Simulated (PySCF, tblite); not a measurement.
# C₅H₁₂BrPSi: geometry, infrared bands and NMR shifts

Wanted: the infrared bands and NMR shifts of C₅H₁₂BrPSi (`CC/C=C(\Br)C[SiH2]P`), by calculation.

The runs use tblite 0.8.0 and PySCF 2.14.0, with density-fitted response routines of our own; the level of theory stands in each step. All values are computed, except where a source is named. Atoms count from 0, in the outputs and in this text.

## (1) The molecule as given

20 atoms, charge 0, multiplicity 1; geometry from: force field or distance geometry start.

Bonds of the start (Å): C0–C1 1.53, C1–C2 1.50, C2–C3 1.36, C3–Br4 1.86, C3–C5 1.52, C5–Si6 1.87, Si6–P7 2.22, C0–H8 1.10, C0–H9 1.09, C0–H10 1.09, C1–H11 1.10, C1–H12 1.08, C2–H13 1.08, C5–H14 1.09, C5–H15 1.11, Si6–H16 1.49, Si6–H17 1.48, P7–H18 1.41, P7–H19 1.41.

## (2) Relaxing the molecule with GFN2-xTB

What the job is given:

```
{"job": {"kind": "relax", "xc": "GFN2-xTB", "basis": "xTB"}, "charge": 0, "multiplicity": 1}
C      3.619200    -0.147200    -0.400900
C      2.485800     0.834700    -0.079500
C      1.200300     0.105000     0.161300
C      0.083000     0.141200    -0.615600
Br    -0.030300     1.060900    -2.227600
C     -1.154100    -0.673500    -0.261900
Si    -2.550400     0.294200     0.513900
P     -4.225500    -1.096200     0.968700
H      3.756100    -0.879100     0.404100
H      3.394900    -0.691100    -1.321500
H      4.550900     0.393300    -0.534900
H      2.741900     1.373800     0.847600
H      2.414700     1.581600    -0.852500
H      1.177200    -0.491900     1.065200
H     -1.516800    -1.180100    -1.154700
H     -0.874600    -1.474500     0.448800
H     -2.129000     0.918500     1.801000
H     -3.083400     1.327600    -0.396600
H     -4.677200    -1.272300    -0.360600
H     -5.188200    -0.114200     1.293700
```

Launch:

```sh
$ OMP_NUM_THREADS=1 python probes_run.py task.json out
```

The driver reads the jobs from task.json and runs them one after another.

**Question.** This job is followed by: GFN2-xTB harmonic vibrations, gas phase; GIAO PBE0/pcSseg-1 NMR shielding, non-relativistic, gas phase. Predict these results of the whole session: strongest single infrared mode (GFN2-xTB); zero-point energy (GFN2-xTB); ¹³C shifts against TMS (PBE0/pcSseg-1); ¹H shifts against TMS (PBE0/pcSseg-1, means over atoms taken as alike); ⁷⁹Br shifts against HBr (PBE0/pcSseg-1); ²⁹Si shifts against TMS (PBE0/pcSseg-1); ³¹P shifts against H3PO4 (PBE0/pcSseg-1); surface potential, least and greatest.

As calculated:

| quantity | value |
| --- | --- |
| strongest single infrared mode (GFN2-xTB) | 654 cm⁻¹, 227 km/mol |
| zero-point energy (GFN2-xTB) | 93.5 kcal/mol |
| ¹³C shifts against TMS (PBE0/pcSseg-1) | 144.7, 136.0, 33.5, 30.5, 16.1 ppm |
| ¹H shifts against TMS (PBE0/pcSseg-1, means over atoms taken as alike) | 5.92, 4.67, 2.43, 2.24, 1.05, 1.01 ppm |
| ⁷⁹Br shifts against HBr (PBE0/pcSseg-1) | 527 ppm |
| ²⁹Si shifts against TMS (PBE0/pcSseg-1) | -40.2 ppm |
| ³¹P shifts against H3PO4 (PBE0/pcSseg-1) | -309.7 ppm |
| surface potential, least and greatest | -0.77 V and 1.00 V |

What this shows: Over 119 steps the energy fell by 0.231 eV; of the close pairs, C3–Br4 changed most, 1.859 to 1.918 Å. No mode is imaginary among the 54: a minimum at this level. The strongest single mode, at 654 cm⁻¹, is carried by H19, H17, H16. Unscaled tight-binding wavenumbers are off by several per cent, some by more. Its intensities can rank the bands wrongly. C3 stands next to heavy halogen, whose spin-orbit shielding this run leaves out, so the computed shift lies too far downfield, most of all for carbon beside Br or I. The most deshielded hydrogen is H13 (hydrogen on an alkene CH), at 5.92 ppm: olefinic region. At PBE0/pcSseg-1: Shielding is most anisotropic at Br4 (span 1179 ppm, paramagnetic term -1030 ppm). Spin-orbit coupling is left out, which matters for shieldings and couplings at and beside the heavy atoms.

Wall times with 20 atoms in the input: PBE0/pcSseg-1 NMR shielding in PySCF, 2.9 min, on one thread of Intel Xeon at 2.5 GHz. Time covers all that its run computed. The hosts were shared with other jobs, which can slow a run.
